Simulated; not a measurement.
Working through vertical spin-state energies of CH7AlBN, SMILES NC[BH][AlH2]

Program: an electronic-structure code, Python API.

The cells in order, each with its output:

```python
import dft
```

```python
BASIS = '6-31G*'
FUNCTIONAL = 'B3LYP'
```

```python
GEOMETRY = '''
N    -0.52350    1.84780    0.65320
C    -0.45200    0.72040   -0.22250
B     0.25610   -0.45570    0.53740
Al    0.69340   -2.25480   -0.39590
H     0.37720    2.31770    0.73080
H    -1.16140    2.61180    0.13830
H    -1.43290    0.37430   -0.51450
H     0.16490    0.99890   -1.14450
H     0.65910   -0.29460    1.70770
H     1.36280   -3.44650    0.40760
H     0.12170   -2.47620   -1.87710
'''

geometry = dft.Crystal.molecule()
for line in GEOMETRY.strip().splitlines():
    symbol, *xyz = line.split()
    geometry = geometry.atom(symbol, [float(v) for v in xyz])

calc = (
    geometry.calculation()
    .basis(gaussian=BASIS)
    .functional(FUNCTIONAL)
    .accuracy('medium')
)
found = {}
for unpaired in [0, 2]:
    r = calc.spin('collinear', total=unpaired).run(threads=1).report
    s = unpaired / 2
    found[unpaired] = r['free_energy_ev']
    print(f'2S+1 = {unpaired + 1}: E = {found[unpaired]:.5f} eV, <S^2> = {abs(r["mean_field"]["state"]["spin_squared"]):.3f} (pure state {s * (s + 1):.2f})')
lowest = min(found, key=found.get)
for unpaired, e in found.items():
    print(f'multiplicity {unpaired + 1}: {(e - found[lowest]):.3f} eV above the lowest')
```

    2S+1 = 1: E = -9912.18370 eV, <S^2> = 0.000 (pure state 0.00)
    2S+1 = 3: E = -9910.34505 eV, <S^2> = 2.003 (pure state 2.00)
    multiplicity 1: 0.000 eV above the lowest
    multiplicity 3: 1.839 eV above the lowest

In order: multiplicity 1 (+0.00 eV) and multiplicity 3 (+1.84 eV), all at the one geometry.

These settings explore the input space; basis and method may be short of convergence. The geometry is a force-field or estimated start, not a minimum of this method, and the basis set is short of its limit. All parts are taken at fixed geometry, without zero-point energy. b3lyp holds the VWN-RPA fit, as in Gaussian; the form of ORCA and Turbomole is b3lyp5. Run time: 10 s on 1 thread of Arm Neoverse V1, on a shared host, peak memory 0.25 GiB.
